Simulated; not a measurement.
# InNi4Bi (F-43m): the equilibrium volume, part 2 of 2

At what volume is InNi4Bi (F-43m) free of pressure?

DFT PBE, scalar-relativistic, plane waves, PAW. The steps go on from the part before.

**4. Relaxing cell and atoms**

Input file input.yaml:

```yaml
crystal:
  lattice:
    - [0.0, 3.5567303091, 3.5567303091]
    - [3.5567303091, 0.0, 3.5567303091]
    - [3.5567303091, 3.5567303091, 0.0]
  atoms:
    - { symbol: In, position: [0.25, 0.25, 0.25] }
    - { symbol: Bi, position: [0.5, 0.5, 0.5] }
    - { symbol: Ni, position: [0.8757279213, 0.8757279213, 0.3728162362] }
    - { symbol: Ni, position: [0.8757279213, 0.3728162362, 0.8757279213] }
    - { symbol: Ni, position: [0.8757279213, 0.8757279213, 0.8757279213] }
    - { symbol: Ni, position: [0.3728162362, 0.8757279213, 0.8757279213] }
basis:
  ecutwfc: 420
kpoints:
  mp_grid: { grid: [8, 8, 8] }
hamiltonian:
  xc: pbe
scf:
  occupations: { method: gaussian, width: 0.05 }
output:
  forces: true
  stress: true
  eigenvalues: true
relax:
  adjacent_minimum: "off"
  f_tol: 0.01
  max_steps: 50
  cell: { stress_tol: 0.1 }
```

Run with:

```bash
$ dft run input.yaml --threads 8 --pin off --max-ram 14336MiB --backend cpu --events-out ev --progress --plain --runs-dir out
```

Log:

```text
Warning: RAYON_NUM_THREADS=8 ignored (pool sized by the plan → 8); use --threads N
Engine: dft, aarch64-unknown-linux-gnu
Pseudopotentials: kind: paw
Pseudopotential: In, paw, valence charge 13, recommended cutoff 420 eV (normal), In.paw
Pseudopotential: Bi, paw, valence charge 15, recommended cutoff 420 eV (normal), Bi.paw
Pseudopotential: Ni, paw, valence charge 18, recommended cutoff 420 eV (normal), Ni.paw
Functional definition: PBE
  parameter kappa = 0.804
  parameter beta = 0.06672455060314922
  exchange = pbe_x(kappa = kappa, mu = beta*pi^2/3)
  correlation = pbe_c(beta = beta)
Crystal: 6 atoms, lattice volume = 89.988 Å³
Basis set: ecut = 420 eV, 1807 PW (Γ), exchange–correlation on 72×72×72 points (8 copies of the dense FFT grid, shifted against one another)
Bands: 60, of which v1, the nominal top of the filled ones, is band 50 counted from 1 (49 counted from 0)
Symmetry: 24 space group operations
Space group: F-43m (ITA 216), of the structure as read, at distance tolerance 4.5e-5 Å
k-points: 29 of 512 (time reversal used)
Non-local potential: In, projectors of the file, l = 0: 2, l = 1: 2, l = 2: 2, l = 3: 2
Non-local potential: Bi, projectors of the file, l = 0: 2, l = 1: 2, l = 2: 2, l = 3: 2
Non-local potential: Ni, projectors of the file, l = 0: 3, l = 1: 2, l = 2: 3, l = 3: 1
PAW form: soft (Blöchl's): semilocal exchange-correlation on the pseudo side does not see the compensation charge
PAW one-centre angular grid: In, 590 points (default); XC on 64 Gauss nodes
PAW one-centre angular grid: Bi, 590 points (default); XC on 64 Gauss nodes
PAW one-centre angular grid: Ni, 590 points (default); XC on 64 Gauss nodes
Initial density: superposition of atomic densities (neutral atoms: chi_scale 0, normalization atom), corrected by the library's trained network
Initial wavefunctions: pseudopotential atomic-orbital guess
Functional: x = pbe(κ = 0.804, μ = 0.2195149727645171), c = pbe(β = 0.06672455060314922)
SCF iter   1: F=—  HF=-41352.721067 eV  |F-HF|=—  |Δ(HF+E_count)|=         —  Δρ=8.44e-3  dr2=4.25e-2  ethr=1.77e-3  ⟨swp⟩=6.0  Hψ=6276  notcnv=0  defer=18
preconditioner: auto → Resta (q_TF=auto, 2.777 Å⁻¹)  ε∞=8.9  [insulator: Δε(μ)=0.118 eV  Ē_g=11.483 eV  σ=0.050 eV  W_gap=0.66  n_scr=26 (ndim 8)  ℏωp=32.3 eV  f_vac=0.000  D(μ)=3.82/eV (n_scr^D=26)  ε∞_Penn≈8.9]
SCF iter   2: F=—  HF=-41352.715530 eV  |F-HF|=—  |Δ(HF+E_count)|=   5.54e-3  Δρ=3.37e-3  dr2=9.56e-3  ethr=4.25e-5  ⟨swp⟩=2.0  Hψ=3116  notcnv=0  defer=69
SCF iter   3: F=—  HF=-41352.713990 eV  |F-HF|=—  |Δ(HF+E_count)|=   1.54e-3  Δρ=6.57e-4  dr2=6.04e-4  ethr=9.56e-6  ⟨swp⟩=1.1  Hψ=1655  notcnv=0  defer=69
SCF iter   4: F=—  HF=-41352.713913 eV  |F-HF|=—  |Δ(HF+E_count)|=   7.73e-5  Δρ=2.43e-4  dr2=2.87e-5  ethr=6.04e-7  ⟨swp⟩=2.1  Hψ=2425  notcnv=0  defer=69
SCF iter   5: F=—  HF=-41352.713910 eV  |F-HF|=—  |Δ(HF+E_count)|=   2.47e-6  Δρ=8.62e-5  dr2=4.02e-6  ethr=2.87e-8  ⟨swp⟩=2.0  Hψ=2339  notcnv=0  defer=69
SCF iter   6: F=-41352.713910 eV  HF=-41352.713910 eV  |F-HF|=1.20e-8  |Δ(HF+E_count)|=   7.21e-7  Δρ=1.08e-5  dr2=6.62e-8  ethr=1.00e-10  ⟨swp⟩=8.8  Hψ=9798  notcnv=0
SCF 1 converged in 6 iterations: F = -41352.713910 eV  dr2 = 6.62e-8
relax step   1: F+E_penalty+E_count = -41352.71390969 eV  Δ(F+E_penalty+E_count) = +0.000e0 eV  max|allowed force component| = 1.038e-2 eV/Å  Δτ_max = 0.0000 Å  P = +0.078 GPa  Ω = 89.988 Å³  (6 SCF iters, dr2 threshold 1.00e-7 eV, accepted)
Crystal: 6 atoms, lattice volume = 90.044 Å³
Initial density: handed on by an earlier stage of this run
Initial wavefunctions: those handed on with the density
iter 1 solved again at ethr=1.83e-8 eV; its pass at ethr=3.10e-3 eV (dr2=1.83e-5 eV) is discarded
SCF iter   1: F=—  HF=-41352.713932 eV  |F-HF|=—  |Δ(HF+E_count)|=         —  Δρ=1.08e-4  dr2=2.01e-5  ethr=1.83e-8  ⟨swp⟩=2.1  Hψ=6605  notcnv=0
preconditioner: auto → Resta (q_TF=auto, 2.776 Å⁻¹)  ε∞=8.9  [insulator: Δε(μ)=0.122 eV  Ē_g=11.490 eV  σ=0.050 eV  W_gap=0.65  n_scr=26 (ndim 8)  ℏωp=32.3 eV  f_vac=0.000  D(μ)=3.66/eV (n_scr^D=26)  ε∞_Penn≈8.9]
SCF iter   2: F=—  HF=-41352.713944 eV  |F-HF|=—  |Δ(HF+E_count)|=   1.17e-5  Δρ=6.03e-5  dr2=7.20e-6  ethr=1.83e-8  ⟨swp⟩=1.0  Hψ=1741  notcnv=0
SCF iter   3: F=—  HF=-41352.713925 eV  |F-HF|=—  |Δ(HF+E_count)|=   1.84e-5  Δρ=9.49e-6  dr2=1.07e-7  ethr=7.20e-9  ⟨swp⟩=2.0  Hψ=2368  notcnv=0
iter 4 did not close the SCF: its close was put off for the readings that it lacked (scf_convergence_deferred on its scf_iter line)
SCF iter   4: F=-41352.713925 eV  HF=-41352.713925 eV  |F-HF|=2.77e-9  |Δ(HF+E_count)|=   2.22e-8  Δρ=2.37e-6  dr2=4.08e-9  ethr=1.07e-10  ⟨swp⟩=2.2  Hψ=2663  notcnv=0
iter 5 did not close the SCF: its close was put off for the readings that it lacked (scf_convergence_deferred on its scf_iter line)
SCF iter   5: F=-41352.713925 eV  HF=-41352.713925 eV  |F-HF|=3.13e-10  |Δ(HF+E_count)|=   1.24e-9  Δρ=8.33e-7  dr2=4.45e-10  ethr=4.08e-12  ⟨swp⟩=2.0  Hψ=2883  notcnv=0
SCF iter   6: F=-41352.713925 eV  HF=-41352.713925 eV  |F-HF|=4.37e-11  |Δ(HF+E_count)|=  2.91e-11  Δρ=2.90e-7  dr2=4.83e-11  ethr=1.00e-12  ⟨swp⟩=2.0  Hψ=5479  notcnv=0
SCF 2 converged in 6 iterations: F = -41352.713925 eV  dr2 = 4.83e-11
relax step   2: F+E_penalty+E_count = -41352.71392531 eV  Δ(F+E_penalty+E_count) = -1.562e-5 eV  max|allowed force component| = 6.586e-3 eV/Å  Δτ_max = 0.0004 Å  P = -0.001 GPa  Ω = 90.044 Å³  energy of the carried Pulay correction = -2.045e-5 eV  (6 SCF iters, dr2 threshold 6.74e-9 eV, accepted)
Initial wavefunctions: pseudopotential atomic-orbital guess (no wavefunctions were taken with the density)
iter 1 solved again at ethr=9.97e-8 eV; its pass at ethr=3.10e-3 eV (dr2=9.97e-5 eV) is discarded
SCF iter   1: F=—  HF=-41352.713975 eV  |F-HF|=—  |Δ(HF+E_count)|=         —  Δρ=2.43e-6  dr2=1.12e-9  ethr=9.97e-8  ⟨swp⟩=3.7  Hψ=11271  notcnv=0
eigensolver tolerance schedule: the retry pair's looser diagonalisation over-reported the residual by 89348.39 of it (diagonalisation noise at an unbounded share of the residual, at the tolerance the schedule requests for it); recorded, not acted on — ethr = c·dr2/N_el stays at c = 1.0e-1
SCF iter   2: F=—  HF=-41352.713969 eV  |F-HF|=—  |Δ(HF+E_count)|=   5.78e-6  Δρ=1.38e-6  dr2=5.83e-10  ethr=1.12e-12  ⟨swp⟩=4.2  Hψ=5945  notcnv=0
iter 3 did not close the SCF: its close was put off for the readings that it lacked (scf_convergence_deferred on its scf_iter line)
SCF iter   3: F=-41352.713969 eV  HF=-41352.713969 eV  |F-HF|=7.28e-12  |Δ(HF+E_count)|=  4.37e-11  Δρ=2.42e-7  dr2=1.59e-11  ethr=1.00e-12  ⟨swp⟩=2.2  Hψ=2737  notcnv=0
iter 4 did not close the SCF: its close was put off for the readings that it lacked (scf_convergence_deferred on its scf_iter line)
SCF iter   4: F=-41352.713969 eV  HF=-41352.713969 eV  |F-HF|=0.00e0  |Δ(HF+E_count)|=  2.18e-11  Δρ=1.03e-7  dr2=4.05e-12  ethr=1.00e-12  ⟨swp⟩=1.0  Hψ=1740  notcnv=0
iter 5 did not close the SCF: its close was put off for the readings that it lacked (scf_convergence_deferred on its scf_iter line)
SCF iter   5: F=-41352.713969 eV  HF=-41352.713969 eV  |F-HF|=0.00e0  |Δ(HF+E_count)|=    0.00e0  Δρ=2.71e-8  dr2=2.85e-13  ethr=1.00e-12  ⟨swp⟩=1.0  Hψ=1740  notcnv=0
iter 6 did not close the SCF: its close was put off for the readings that it lacked (scf_convergence_deferred on its scf_iter line)
SCF iter   6: F=-41352.713969 eV  HF=-41352.713969 eV  |F-HF|=1.46e-11  |Δ(HF+E_count)|=    0.00e0  Δρ=6.49e-9  dr2=2.90e-14  ethr=1.00e-12  ⟨swp⟩=1.0  Hψ=1740  notcnv=0
SCF iter   7: F=-41352.713969 eV  HF=-41352.713969 eV  |F-HF|=0.00e0  |Δ(HF+E_count)|=    0.00e0  Δρ=1.53e-9  dr2=1.25e-15  ethr=1.00e-12  ⟨swp⟩=1.3  Hψ=3612  notcnv=0
SCF 3 converged in 7 iterations: F = -41352.713969 eV  dr2 = 1.25e-15
relax step   3: F+E_penalty+E_count = -41352.71396938 eV  Δ(F+E_penalty+E_count) = -4.407e-5 eV  max|allowed force component| = 6.585e-3 eV/Å  Δτ_max = 0.0000 Å  P = -0.002 GPa  Ω = 90.044 Å³  stress off target by 1.75e-3 GPa  SCF on the basis re-selected at this cell (its energy is not comparable with the rows above)  (7 SCF iters)
basis re-selected at this cell: Δ(F+E_penalty+E_count) = -4.407e-5 eV, ΔP = -0.001 GPa vs the last step (what re-selecting the basis moved, of the pressure what is left beyond the Pulay correction that the steps carried, after the strain that the cell walked since its last selection, with what the two solves' SCF thresholds leave and, on support functions, any second-order correction that the steps lacked; it is no measure of the basis error at this ecutwfc). This SCF's stress stands 1.75e-3 GPa from its target on what of the cell is left free (relax.cell.stress_tol is 1.00e-1 GPa) and its largest allowed force component is 6.58e-3 eV/Å (relax.f_tol is 1.00e-2 eV/Å): within both
SCF converged after 7 iterations
Free energy (F): -41352.713969 eV
Harris-Foulkes:  -41352.713969 eV  (|F-HF|=0.00e0)
Internal energy: -41352.709394 eV  (E = F + TS)
E sigma→0 (E₀):  -41352.711682 eV
Entropy (-TS):   -0.004575 eV (-0.763 meV/atom)
Fermi energy:    16.234152 eV
--- Per-component energies (eV) ---
  E_band       = -1223.579086
  E_kinetic    = 1680.981499
  E_local      = -18230.950886  (includes V_loc(G=0)·N_el)
  E_nonlocal   = 3487.082192
  E_hartree    = 7619.838618
  E_xc         = -705.137325
  E_vxc        = -680.224448  (∫ρ·V_xc dr)
  E_paw        = -21353.244029  (= ΣΔE_a)
  E_vpaw       = -2720.146032  (= ΣTr[D̂ρ^β])
  E_aug_tail   = 0.001355  (compensation charges beyond the density's cutoff)
  E_ewald      = -13851.280819
  E_smearing   = -0.004575  (= −TS)
  E_closure    = -0.000000  (closes the sum)
  Σ components = -41352.713969   (vs F -41352.713969, Δ=0.00e0)
--- Forces (eV/Å), atoms counted from 1 ---
  atom   1  In    -0.00000000     0.00000000     0.00000000
  atom   2  Bi    -0.00000000    -0.00000000    -0.00000000
  atom   3  Ni     0.00658482     0.00658482    -0.00658482
  atom   4  Ni     0.00658482    -0.00658482     0.00658482
  atom   5  Ni    -0.00658482    -0.00658482    -0.00658482
  atom   6  Ni    -0.00658482     0.00658482     0.00658482
  max |Σ_I F_I| component: 9.11e-17 eV/Å
--- Stress (GPa, compression-positive) ---
       -0.001747      -0.000000      -0.000000
       -0.000000      -0.001747      -0.000000
        0.000000      -0.000000      -0.001747
  P = ⅓ Tr σ = -0.0017 GPa (-0.017 kbar)
--- Band table (eV; the first three rows and the last of 29) ---
  k-point 0: bands = ["-86.6698", "-86.6502", "-86.6502", "-86.6502", "-47.2424", "-47.1234", "-47.1234", "-47.1234", "-47.0522", "-47.0522", "-47.0208", "-47.0208", "-47.0208", "-46.9954", "-46.9954", "-46.9954", "-6.9051", "-6.9051", "-6.9051", "-6.8902", "-6.8902", "1.5735", "1.5735", "1.5735", "1.6135", "1.6135", "3.4280", "10.9672", "12.2109", "12.2109", "12.2109", "12.5461", "13.0986", "13.0986", "13.0986", "13.8435", "13.8435", "15.0953", "15.0953", "15.0953", "15.3274", "15.3274", "15.3274", "15.3685", "15.3685", "15.3685", "15.4474", "15.4474", "16.2537", "16.2537", "16.2537", "16.9516", "17.9946", "17.9946", "17.9946", "18.3965", "19.6435", "19.6435", "21.9393", "21.9393"]
  k-point 1: bands = ["-86.6693", "-86.6507", "-86.6502", "-86.6502", "-47.2384", "-47.1244", "-47.1221", "-47.1221", "-47.0513", "-47.0513", "-47.0239", "-47.0211", "-47.0211", "-46.9973", "-46.9973", "-46.9954", "-6.9051", "-6.9048", "-6.9048", "-6.8902", "-6.8902", "1.5649", "1.5756", "1.5756", "1.6126", "1.6126", "3.5358", "10.5047", "11.9373", "12.2291", "12.2291", "12.9843", "13.1229", "13.1229", "13.2713", "13.8513", "13.8513", "14.5735", "14.8113", "14.8113", "15.2942", "15.2942", "15.3212", "15.3780", "15.3780", "15.3871", "15.6423", "15.6423", "16.2478", "16.2478", "16.2537", "16.9337", "17.7919", "17.7919", "18.0339", "19.1236", "19.8443", "19.8443", "22.4758", "22.4758"]
  k-point 2: bands = ["-86.6678", "-86.6522", "-86.6502", "-86.6502", "-47.2278", "-47.1273", "-47.1189", "-47.1189", "-47.0485", "-47.0485", "-47.0317", "-47.0225", "-47.0225", "-47.0019", "-47.0019", "-46.9954", "-6.9053", "-6.9041", "-6.9041", "-6.8903", "-6.8903", "1.5442", "1.5799", "1.5799", "1.6112", "1.6112", "3.8299", "9.5724", "11.7940", "12.2837", "12.2837", "12.8285", "13.1900", "13.1900", "13.8635", "13.8635", "13.8947", "14.3725", "14.5307", "14.5307", "15.1450", "15.1516", "15.1516", "15.3062", "15.3728", "15.3728", "15.6534", "15.6534", "16.1101", "16.1101", "16.2537", "16.6593", "17.8187", "17.8187", "18.2606", "20.3015", "20.3015", "21.0257", "23.7925", "23.7925"]
  k-point 28: bands = ["-86.6607", "-86.6593", "-86.6502", "-86.6502", "-47.1777", "-47.1699", "-47.1050", "-47.1047", "-47.0472", "-47.0455", "-47.0343", "-47.0327", "-47.0180", "-47.0159", "-47.0079", "-47.0077", "-6.9046", "-6.9044", "-6.9014", "-6.8921", "-6.8893", "1.5031", "1.5908", "1.5909", "1.6060", "1.6084", "4.6912", "8.9628", "10.2271", "10.3993", "13.2199", "13.2910", "13.4021", "13.5330", "13.7931", "13.8065", "14.0691", "14.2058", "14.2912", "14.3097", "14.7273", "14.7964", "14.9565", "14.9760", "15.2284", "15.2306", "15.4583", "15.6115", "15.6274", "15.7018", "17.1553", "17.3688", "17.6679", "18.2947", "21.8889", "22.6051", "22.6329", "23.2494", "23.8092", "24.1211"]
--- Relaxed structure (2 steps of the walk, 2 accepted, 1 SCFs on fresh bases) ---
  F+E_penalty+E_count = -41352.71396938 eV   max|allowed force component| = 6.585e-3 eV/Å   (the final SCF, on the basis selected at the relaxed cell)
  cell:  # Å, volume = 90.0437 Å³
    - [-2.6750703172701853e-34, 3.5574693276549736, 3.5574693276549736]
    - [3.5574693276549736, 6.241830740297098e-34, 3.5574693276549736]
    - [3.5574693276549736, 3.5574693276549736, 9.171669659212062e-34]
  atoms:
    - { symbol: In, position: [0.25, 0.25, 0.25] }
    - { symbol: Bi, position: [0.5, 0.5, 0.5] }
    - { symbol: Ni, position: [0.8756968082371118, 0.8756968082371118, 0.37290957528866453] }
    - { symbol: Ni, position: [0.8756968082371118, 0.37290957528866453, 0.8756968082371118] }
    - { symbol: Ni, position: [0.8756968082371118, 0.8756968082371118, 0.8756968082371118] }
    - { symbol: Ni, position: [0.37290957528866453, 0.8756968082371118, 0.8756968082371118] }
```

Wall time 7.1 s (8 threads of Arm Neoverse V2, shared host); peak memory 0.63 GiB.

Relaxation path:

| step | energy from step 1 (meV/atom) | largest force component (eV/Å) | pressure (GPa) | volume (Å³/atom) |
| --- | --- | --- | --- | --- |
| 1 | 0.0 | 0.010 | 0.08 | 14.998 |
| 2 | 0.0 | 0.007 | 0.00 | 15.007 |
| 3 | 0.0 | 0.007 | 0.00 | 15.007 |

Step 1 is the start. Step 3 repeats the geometry before it on a plane-wave basis chosen anew for the final cell, which leaves the energy as it was.

Result: volume 15.007 Å³/atom, pressure 0.00 GPa, a metal on this mesh.

**5. The way to zero pressure**

| step | level | mesh | relaxed | volume (Å³/atom) | pressure (GPa) |
| --- | --- | --- | --- | --- | --- |
| 2 | PBE | 6×6×6 | nothing | 12.983 | 25.74 |
| 3 | PBE | 6×6×6 | all | 14.998 | 0.15 |
| 4 | PBE | 8×8×8 | all | 15.007 | 0.00 |

The cell before and after:

| cell as typed | before | after | change |
| --- | --- | --- | --- |
| a (Å) | 4.794 | 5.031 | +4.9 % |
| b (Å) | 4.794 | 5.031 | +4.9 % |
| c (Å) | 4.794 | 5.031 | +4.9 % |
| volume (Å³/atom) | 12.983 | 15.007 | +15.6 % |
| shortest distance (Å) | 2.384 | 2.501 | +4.9 % |
| space group | F-43m | F-43m | same |

**6. Outcome**

This closing draws on all 2 parts. Changes of volume or cell count from the first structure of part 1.

| quantity | value |
| --- | --- |
| volume | 15.007 Å³/atom |
| pressure | 0.00 GPa |
| conventional cell | a = 7.115 Å, b = 7.115 Å, c = 7.115 Å, α = 90.00°, β = 90.00°, γ = 90.00° |
| gap on the mesh | none (metal) |

From the first run shown, the volume went from 12.98 to 15.01 Å³/atom (+15.6 %) in 3 runs, where the pressure is zero within 0.01 GPa. Spin–orbit coupling is left out, though the cell holds Bi; in elements this heavy it can shift levels and gaps by tenths of an eV. Spin polarisation wasn't allowed in this run.
